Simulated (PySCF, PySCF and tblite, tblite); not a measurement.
# C₄H₁₀BNO₂: a path driven as rotation about a bond, and NMR exchange, part 2 of 2

PySCF and tblite. Atoms count from 0. Earlier steps stand in the parts before.

## 7. Shieldings, saddle of leg 1: PBE0/pcSseg-1

The job: settings as JSON, then the geometry in Å.

```
{"job": {"kind": "nmr", "xc": "PBE0", "basis": "pcSseg-1", "pop": false}, "charge": 0, "multiplicity": 1}
C     -1.532785    -1.216114    -1.131276
O     -1.021908    -0.295080    -0.238531
B     -0.403697     0.755533     0.210074
C     -1.125542     2.166170     0.448102
C      1.169684     0.627839     0.626768
N      1.600519    -0.745152     0.852209
C      1.771247    -1.604439    -0.159130
O      1.730541    -1.329707    -1.337078
H     -1.934644    -2.067095    -0.573815
H     -0.734032    -1.566961    -1.795109
H     -2.337106    -0.771161    -1.731212
H     -1.276677     2.347636     1.509964
H     -2.097569     2.223113    -0.033493
H     -0.517238     2.986490     0.076612
H      1.757124     1.004933    -0.216160
H      1.442040     1.216216     1.503075
H      1.513047    -1.102578     1.789381
H      1.996997    -2.629642     0.199618
```

Output:

```text
coarse grid: 14864 points
cycle   1  E = -387.7825334412  dE =  1.159e+00  |g| = 1.000e+00  |ddm| = 3.587e+00
cycle   2  E = -387.1812197924  dE =  6.013e-01  |g| = 1.995e+00  |ddm| = 2.637e+00
cycle   3  E = -387.9616269742  dE = -7.804e-01  |g| = 2.937e-01  |ddm| = 2.074e+00
cycle   4  E = -387.9777444224  dE = -1.612e-02  |g| = 1.142e-01  |ddm| = 2.928e-01
cycle   5  E = -387.9799240320  dE = -2.180e-03  |g| = 3.320e-02  |ddm| = 8.387e-02
cycle   6  E = -387.9801493172  dE = -2.253e-04  |g| = 7.463e-03  |ddm| = 2.613e-02
cycle   7  E = -387.9801605857  dE = -1.127e-05  |g| = 1.977e-03  |ddm| = 6.150e-03
cycle   8  E = -387.9801613501  dE = -7.645e-07  |g| = 7.216e-04  |ddm| = 1.827e-03
final grid: 143168 points
cycle   9  E = -388.0441775051  dE = -3.281e-05  |g| = 1.475e-02  |ddm| = 2.656e-02
cycle  10  E = -388.0440935862  dE =  8.392e-05  |g| = 2.585e-02  |ddm| = 2.539e-02
cycle  11  E = -388.0442175840  dE = -1.240e-04  |g| = 3.450e-03  |ddm| = 1.827e-02
cycle  12  E = -388.0442199958  dE = -2.412e-06  |g| = 4.745e-04  |ddm| = 2.568e-03
cycle  13  E = -388.0442200317  dE = -3.588e-08  |g| = 1.875e-04  |ddm| = 5.025e-04
cycle  14  E = -388.0442200383  dE = -6.573e-09  |g| = 2.857e-05  |ddm| = 1.396e-04
cycle  15  E = -388.0442200384  dE = -1.648e-10  |g| = 1.076e-05  |ddm| = 3.012e-05
converged SCF energy = -388.0442200384

GIAO shielding tensors (ppm)
atom      isotropic    diamagn.    paramagn.     s11        s22        s33       span
  0 C      130.139     244.285    -114.147    104.033    106.048    180.336     76.302
  1 O      182.447     400.553    -218.106    -23.402    140.847    429.897    453.298
  2 B       55.800     192.614    -136.814     13.473     57.872     96.054     82.582
  3 C      181.583     254.938     -73.354    164.078    182.093    198.579     34.501
  4 C      147.619     254.883    -107.263    118.365    144.002    180.491     62.125
  5 N      134.377     329.865    -195.488     30.083    162.594    210.454    180.371
  6 C       23.791     245.996    -222.205    -69.766     46.605     94.533    164.299
  7 O      -69.588     403.917    -473.505   -379.251   -176.516    347.003    726.254
  8 H       27.258      29.071      -1.813     24.019     25.016     32.739      8.720
  9 H       26.750      29.894      -3.145     21.853     27.476     30.920      9.066
 10 H       27.096      28.376      -1.279     22.576     25.566     33.147     10.572
 11 H       31.508      31.122       0.387     27.917     29.352     37.256      9.340
 12 H       31.558      31.513       0.045     27.107     29.894     37.672     10.566
 13 H       31.406      31.382       0.024     27.835     30.012     36.371      8.536
 14 H       28.304      32.626      -4.322     24.276     28.550     32.087      7.812
 15 H       29.224      32.697      -3.473     24.205     29.648     33.818      9.612
 16 H       27.434      34.606      -7.172     22.708     27.494     32.100      9.391
 17 H       23.352      26.939      -3.587     19.697     22.834     27.525      7.828
```

It took 24 s on 1 thread of Arm Neoverse V1, shared host; peak memory 0.82 GiB.

In short: HOMO -6.65 eV, LUMO 0.48 eV; dipole 3.07 D.

## 8. Shieldings, end: PBE0/pcSseg-1

The job: settings as JSON, then the geometry in Å.

```
{"job": {"kind": "nmr", "xc": "PBE0", "basis": "pcSseg-1", "pop": false}, "charge": 0, "multiplicity": 1}
C     -1.469486    -1.088092    -1.368683
O     -1.595421    -0.028858    -0.440770
B     -0.636727     0.736034     0.049812
C     -1.064500     1.860623     1.091325
C      0.938296     0.571646    -0.323575
N      1.631121    -0.275043     0.643572
C      1.801362    -1.587728     0.455707
O      1.466721    -2.203965    -0.531462
H     -2.304184    -1.769634    -1.200002
H     -0.527285    -1.627215    -1.251987
H     -1.536128    -0.687844    -2.382863
H     -2.124498     1.820355     1.321988
H     -0.848740     2.852800     0.700509
H     -0.516469     1.771509     2.026995
H      1.079541     0.097050    -1.296988
H      1.453003     1.535030    -0.345055
H      1.852990     0.137331     1.534620
H      2.313080    -2.071186     1.309336
```

Output:

```text
coarse grid: 14864 points
cycle   1  E = -387.8046448863  dE =  1.110e+00  |g| = 9.855e-01  |ddm| = 3.585e+00
cycle   2  E = -387.1829879167  dE =  6.217e-01  |g| = 2.014e+00  |ddm| = 2.579e+00
cycle   3  E = -387.9817671289  dE = -7.988e-01  |g| = 2.789e-01  |ddm| = 2.030e+00
cycle   4  E = -387.9963849435  dE = -1.462e-02  |g| = 1.152e-01  |ddm| = 2.838e-01
cycle   5  E = -387.9986563391  dE = -2.271e-03  |g| = 3.414e-02  |ddm| = 8.242e-02
cycle   6  E = -387.9988870177  dE = -2.307e-04  |g| = 7.989e-03  |ddm| = 2.603e-02
cycle   7  E = -387.9988990743  dE = -1.206e-05  |g| = 2.472e-03  |ddm| = 6.294e-03
cycle   8  E = -387.9989002783  dE = -1.204e-06  |g| = 7.566e-04  |ddm| = 1.981e-03
final grid: 143168 points
cycle   9  E = -388.0628689808  dE = -3.645e-05  |g| = 1.418e-02  |ddm| = 2.824e-02
cycle  10  E = -388.0627870082  dE =  8.197e-05  |g| = 2.526e-02  |ddm| = 2.465e-02
cycle  11  E = -388.0629067844  dE = -1.198e-04  |g| = 3.279e-03  |ddm| = 1.775e-02
cycle  12  E = -388.0629089765  dE = -2.192e-06  |g| = 4.846e-04  |ddm| = 2.459e-03
cycle  13  E = -388.0629090127  dE = -3.618e-08  |g| = 2.030e-04  |ddm| = 4.506e-04
cycle  14  E = -388.0629090202  dE = -7.539e-09  |g| = 3.176e-05  |ddm| = 1.527e-04
cycle  15  E = -388.0629090204  dE = -1.938e-10  |g| = 1.186e-05  |ddm| = 3.366e-05
converged SCF energy = -388.0629090204

GIAO shielding tensors (ppm)
atom      isotropic    diamagn.    paramagn.     s11        s22        s33       span
  0 C      128.364     246.983    -118.619     98.133    103.898    183.061     84.928
  1 O      167.001     393.194    -226.193     -3.020    149.080    354.942    357.962
  2 B       55.915     192.301    -136.386     24.267     49.570     93.909     69.643
  3 C      179.672     254.167     -74.495    166.907    175.613    196.496     29.590
  4 C      157.600     253.908     -96.307    128.241    166.537    178.023     49.782
  5 N      138.627     329.788    -191.161     33.570    160.634    221.676    188.106
  6 C       25.654     245.601    -219.947    -67.251     48.589     95.624    162.874
  7 O      -68.692     402.546    -471.238   -377.320   -173.625    344.869    722.189
  8 H       27.709      28.939      -1.230     23.806     26.174     33.145      9.339
  9 H       25.999      31.192      -5.193     20.431     26.776     30.789     10.358
 10 H       27.799      29.456      -1.657     24.472     25.333     33.593      9.122
 11 H       31.352      31.151       0.201     27.029     29.498     37.529     10.500
 12 H       31.420      30.783       0.637     27.868     29.242     37.149      9.281
 13 H       31.376      32.505      -1.129     27.511     30.436     36.181      8.669
 14 H       27.830      33.642      -5.812     25.971     26.881     30.639      4.668
 15 H       29.524      32.640      -3.116     25.680     27.782     35.109      9.428
 16 H       27.215      34.619      -7.404     21.729     28.341     31.574      9.845
 17 H       23.569      26.208      -2.639     19.537     23.347     27.824      8.287
```

It took 24 s on 1 thread of Arm Neoverse V1, shared host; peak memory 0.87 GiB.

In short: HOMO -7.11 eV, LUMO 0.13 eV; dipole 2.49 D.

## 9. Kinetics and line shapes

The job: settings as JSON, then the geometry in Å.

```
{"job": {"smiles": "COB(C)CNC=O", "charge": 0, "mult": 1, "motion": "rotation", "what": "boronate", "atoms": [2, 1], "drives": [{"terms": [["t", [3, 2, 1, 0], 0.5], ["t", [4, 2, 1, 0], 0.5]], "by": 180, "n": 12}], "study": "path", "level": {"kind": "nmr", "xc": "PBE0", "basis": "pcSseg-1"}, "fields": [250, 400, 900], "first": 5, "seed": 639, "kind": "path"}, "charge": 0, "multiplicity": 1}
C     -2.300002    -0.897549    -0.570587
O     -0.958853    -0.736333    -0.171395
B     -0.388782     0.435841     0.125613
C     -1.152764     1.830253     0.084181
C      1.148165     0.365468     0.559762
N      1.729582    -0.960382     0.438150
C      2.928812    -1.167349    -0.121772
O      3.690051    -0.306444    -0.494530
H     -2.977277    -0.643457     0.248392
H     -2.441756    -1.943446    -0.845149
H     -2.532479    -0.262435    -1.427921
H     -2.051706     1.810276     0.698843
H     -1.480328     2.059834    -0.929051
H     -0.538544     2.658488     0.422602
H      1.766883     1.030541    -0.049373
H      1.263940     0.714771     1.594644
H      1.114160    -1.735849     0.620866
H      3.172138    -2.245913    -0.194931
```

Output:

```text
stationary points (kcal/mol above the start)
  n  kind          group   xTB      DFT    lowest mode
  0  minimum      C1       0.00     0.00      23.6
  1  saddle       C1      12.24    15.03    -295.8
  2  minimum      C1       0.03     3.17      24.9

GFN2-xTB energies: T/K, barrier G, reaction G (kcal/mol), k forward, k back (1/s)
 150.00    11.68     0.88   3.02e-05   0.000573
 200.00    11.75     0.96        0.6       6.74
 250.00    11.83     1.04        235   1.91e+03
 298.15    11.92     1.11   1.13e+04   7.36e+04
 350.00    12.02     1.18   2.26e+05   1.23e+06
 400.00    12.13     1.24   1.96e+06   9.28e+06
 500.00    12.37     1.34   4.09e+07   1.57e+08

PBE0/pcSseg-1 + D3(BJ) energies: T/K, barrier G, reaction G (kcal/mol), k forward, k back (1/s)
 150.00    14.47     4.02   2.62e-09    0.00191
 200.00    14.54     4.11   0.000538       16.6
 250.00    14.62     4.19      0.858   3.92e+03
 298.15    14.71     4.26        102   1.35e+05
 350.00    14.81     4.32   4.11e+03   2.06e+06
 400.00    14.92     4.38   5.88e+04   1.46e+07
 500.00    15.16     4.48   2.47e+06   2.25e+08
```

Barriers by level (kcal/mol; entropies in cal/(mol K)). Zero-point and thermal terms come from xTB in every row. ΔG‡ leaves symmetry out; the rate counts one path; effective ΔG‡, where given, is the barrier that would give that rate by Eyring's equation alone:

```csv
level,ΔE‡,with zero-point,ΔH‡,ΔS‡,ΔG‡ (298 K),ΔE of reaction,k at 298 K (1/s),effective ΔG‡
GFN2-xTB,12.24,11.51,11.29,-2.1,11.92,0.03,1.1e+04,11.92
PBE0/pcSseg-1 + D3(BJ),15.03,14.30,14.08,-2.1,14.71,3.17,1e+02,14.71
```

Sites that the driver pairs across this motion, and where their lines would merge (no couplings; faster rotations or exchange between molecules can average them sooner):

```
nucleus                        sites: shielding (ppm)  proton frequency (MHz)  spread (Hz)  coalescence (K)  lines at 298 K
    11B                      B2: 49.4; B2 (end): 55.9                     900         1879        not given               –
    13C                    C3: 186.1; C3 (end): 179.7                     900         1444        not given               –
    13C                    C4: 152.3; C4 (end): 157.6                     900         1199        not given               –
    17O                    O1: 173.9; O1 (end): 167.0                     900          838        not given               –
    13C                    C0: 131.0; C0 (end): 128.4                     900          586        not given               –
     1H  H8, H9, H10: 27.68; H8, H9, H10 (end): 27.17                     900          459        not given               –
     1H                  H14: 27.37; H14 (end): 27.83                     900          418        not given               –
     1H                  H16: 26.78; H16 (end): 27.21                     900          388        not given               –
```

A dash: the driver gave no coalescence for this row (it judged the minor form too scarce).

Rows that set an atom against itself at the end compare its shielding in the two forms.

Lines of quadrupolar nuclei are broad, so their coalescence could hardly be seen.

## 10. Results

This closing draws on all 2 parts.

```
                               quantity                               value
       barrier (PBE0/pcSseg-1 + D3(BJ))  ΔE‡ 15.0, ΔG‡(298 K) 14.7 kcal/mol
                     barrier (GFN2-xTB)                   ΔE‡ 12.2 kcal/mol
                          rate at 298 K                           1e+02 s⁻¹
                        end of the path         3.2 kcal/mol from the start
stages that failed or stayed incomplete                                   1
```

In words: The barrier is 15.0 kcal/mol at the DFT level (xTB: 12.2); with thermal terms and the count of paths the DFT value gives a rate of 1e+02 s⁻¹ at 298 K. An error of 1.4 kcal/mol changes that rate tenfold.
